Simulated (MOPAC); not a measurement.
# PM7- run of C2H5BO (SMILES BOC=C)

Aim: the vertical ionisation energy of C2H5BO at PM7-, from 2 runs. 

Program for the calculation: MOPAC 23.2.5.

6 further runs of the same task are left out: 6 set aside as unsound or not needed.

## Step 1: The molecule

C2H5BO: 9 atoms, total charge 0, spin state singlet. As SMILES, `BOC=C`. The shape was relaxed beforehand at PM7-. This is one conformer, not always the lowest.

Bond lengths: B1–O2 1.390 Å, O2–C3 1.364 Å, C3–C4 1.334 Å, B1–H5 1.176 Å, B1–H6 1.174 Å, C3–H7 1.085 Å, C4–H8 1.076 Å, C4–H9 1.080 Å. Angles: B1–O2–C3 120.9°, O2–C3–C4 116.7°, O2–B1–H5 116.2°, O2–B1–H6 127.4°, O2–C3–H7 116.3°, C4–C3–H7 127.0°, C3–C4–H8 123.5°, C3–C4–H9 123.0°, H5–B1–H6 116.4°, H8–C4–H9 113.5°.

## Step 2: Vibrational wavenumbers at PM7-

Contents of run.mop:

```
FORCE THERMO PM7- AUX(PRECISION=9) THREADS=1


B -0.229722 1 1.794103 1 -0.267987 1
O 0.102168 1 0.482718 1 -0.587174 1
C -0.003307 1 -0.511311 1 0.340239 1
C 0.329170 1 -1.740668 1 -0.057291 1
H -0.108460 1 2.585037 1 -1.129360 1
H -0.616674 1 2.201358 1 0.762728 1
H -0.349240 1 -0.214697 1 1.325065 1
H 0.287278 1 -2.603561 1 0.583847 1
H 0.667461 1 -1.964246 1 -1.057844 1
```

Command:

```sh
$ mopac run.mop
```

run.out, shortened:

```text
MOPAC v23.2.5
PM7- CALCULATION RESULTS
[...]
           Empirical Formula: C2 H5 O B  =     9 atoms
      MOLECULAR POINT GROUP   :   Cs
[...]
 DIPOLE           X         Y         Z       TOTAL
 POINT-CHG.    -1.017     1.400    -0.002     1.730
 HYBRID         0.486    -0.164    -0.000     0.513
 SUM           -0.531     1.236    -0.002     1.345
          GRADIENT NORM =   0.01867
[...]
          ZERO POINT ENERGY      39.727 KCAL/MOL
[...]
 FREQUENCY            43.12         C 3 -- C 4         +42.0% (776.9%)      0.0%
[...]
 FREQUENCY           271.29         B 1 -- O 2         +25.5% (203.7%)      0.9%
[...]
 FREQUENCY          2669.12         B 1 -- H 6         +51.3% ( 73.2%)     97.6%
[...]
 FREQUENCY          2710.20         C 3 -- H 7         +64.6% ( 82.2%)     99.9%
[...]
 FREQUENCY          2735.03         C 4 -- H 9         +34.6% ( 60.0%)     98.6%
[...]
 FREQUENCY          2793.16         C 4 -- H 8         +52.2% ( 71.5%)     95.3%
[...]
   TEMP. (K)   PARTITION FUNCTION   H.O.F.    ENTHALPY  HEAT CAPACITY ENTROPY
                                   KCAL/MOL   CAL/MOLE    CAL/K/MOL  CAL/K/MOL
 298.00  VIB.     0.1084D+02                  1486.0192    11.0475     9.7229
         ROT.     0.2779D+05                   888.2803     2.9808    23.3150
         INT.     0.3013D+06                  2374.2995    14.0283    33.0379
         TRA.     0.4037D+27                  1480.4672     4.9680    37.9806
         TOT.                      -39.891    3854.7667    18.9963    71.0184
 200.00  VIB.     0.4887D+01                   625.8881     6.5586     6.2824
         ROT.     0.1528D+05                   596.1613     2.9808    22.1263
[...]
           FORCE CONSTANT IN CARTESIAN COORDINATES (Millidynes/A)
    ATOM   CHEMICAL       X               Y               Z
   NUMBER   SYMBOL  FORCE CONSTANT  FORCE CONSTANT  FORCE CONSTANT
      1       B        7.414031        6.111889        1.017960
      2       O        7.437987        5.283196        0.538356
      3       C       14.879377        7.950259        2.199762
      4       C       14.349138        6.662714        2.096014
      5       H        1.138323        3.115802        0.167827
      6       H        1.750812        2.517591        0.161323
      7       H        1.891400        3.176273        0.354198
      8       H        2.192908        2.782577        0.348161
      9       H        1.709468        3.272096        0.369991
[...]
 * JOB ENDED NORMALLY *
[...]
```

It took 0.06 s on 1 thread of Intel Xeon 6975P-C (Granite Rapids), shared host.

## Step 3: The doublet cation: the energy at PM7-

Contents of job.mop:

```
DISP 1SCF CHARGE=1 PM7- AUX(PRECISION=9) THREADS=1
C2H5BO

B     -0.229722 +1     1.794103 +1    -0.267987 +1
O      0.102168 +1     0.482718 +1    -0.587174 +1
C     -0.003307 +1    -0.511311 +1     0.340239 +1
C      0.329170 +1    -1.740668 +1    -0.057291 +1
H     -0.108460 +1     2.585037 +1    -1.129360 +1
H     -0.616674 +1     2.201358 +1     0.762728 +1
H     -0.349240 +1    -0.214697 +1     1.325065 +1
H      0.287278 +1    -2.603561 +1     0.583847 +1
H      0.667461 +1    -1.964246 +1    -1.057844 +1
```

Command:

```sh
$ mopac job.mop
```

job.out, shortened:

```text
MOPAC v23.2.5
PM7- CALCULATION RESULTS
[...]
           Empirical Formula: C2 H5 O B  =     9 atoms
      MOLECULAR POINT GROUP   :   Cs
[...]
     SCF FIELD WAS ACHIEVED
[...]
                              SUM =        179.40321 KCAL/MOL = FINAL HEAT OF FORMATION
          TOTAL ENERGY            =       -655.30664 EV
          ELECTRONIC ENERGY       =      -1923.67339 EV
          CORE-CORE REPULSION     =       1268.36675 EV
          COSMO AREA              =        104.51 SQUARE ANGSTROMS
          COSMO VOLUME            =         86.65 CUBIC ANGSTROMS
          IONIZATION POTENTIAL    =         16.281217 EV
          ALPHA SOMO LUMO (EV)    =        -16.307 -6.543
          BETA  SOMO LUMO (EV)    =        -16.281 -9.083
          NO. OF ALPHA ELECTRONS  =         11
          NO. OF BETA  ELECTRONS  =         10
          MOLECULAR WEIGHT        =         55.8709         POINT GROUP:  Cs
[...]
              NET ATOMIC CHARGES AND DIPOLE CONTRIBUTIONS
  ATOM NO.   TYPE          CHARGE      No. of ELECS.   s-Pop       p-Pop
    1          B           0.297518        2.7025     0.81388     1.88860
    2          O          -0.290796        6.2908     1.81012     4.48068
    3          C           0.288096        3.7119     1.16309     2.54881
    4          C          -0.067373        4.0674     1.14924     2.91813
    5          H           0.092735        0.9073     0.90726
    6          H           0.048099        0.9519     0.95190
    7          H           0.197660        0.8023     0.80234
    8          H           0.216111        0.7839     0.78389
    9          H           0.217950        0.7821     0.78205
 DIPOLE           X         Y         Z       TOTAL
 POINT-CHG.    -0.361    -1.564     2.079     2.626
 HYBRID         0.192    -0.565    -0.294     0.666
 SUM           -0.168    -2.129     1.785     2.783
[...]
                    (S**2)  =    0.759464
[...]
 * JOB ENDED NORMALLY *
[...]
```

Wall time 0.06 s (1 thread of Intel Xeon 6975P-C (Granite Rapids), shared host).

## Step 4: Summary of results

At PM7-:

| quantity | value |
| --- | --- |
| run 2, PM7-: heat of formation | -39.9 kcal/mol |
| run 2, PM7-: lowest harmonic wavenumber | 43 cm⁻¹ |
| run 2, PM7-: highest harmonic wavenumber | 2793 cm⁻¹ |
| run 2, PM7-: zero-point energy | 166.2 kJ/mol |
| doublet cation: total energy | -24.08207 Eh |
| doublet cation: HOMO energy (over α and β) | -16.28 eV |
| doublet cation: LUMO energy (over α and β) | -9.08 eV |
| doublet cation: heat of formation | 179.4 kcal/mol |
| doublet cation: ⟨S²⟩ | 0.759 |
| vertical ionisation energy (to the doublet cation) | 9.509 eV |

What this shows: The vertical ionisation energy comes to 9.51 eV (918 kJ/mol). All 21 modes (run 2, PM7-) are real, so the shape is a minimum at this level.
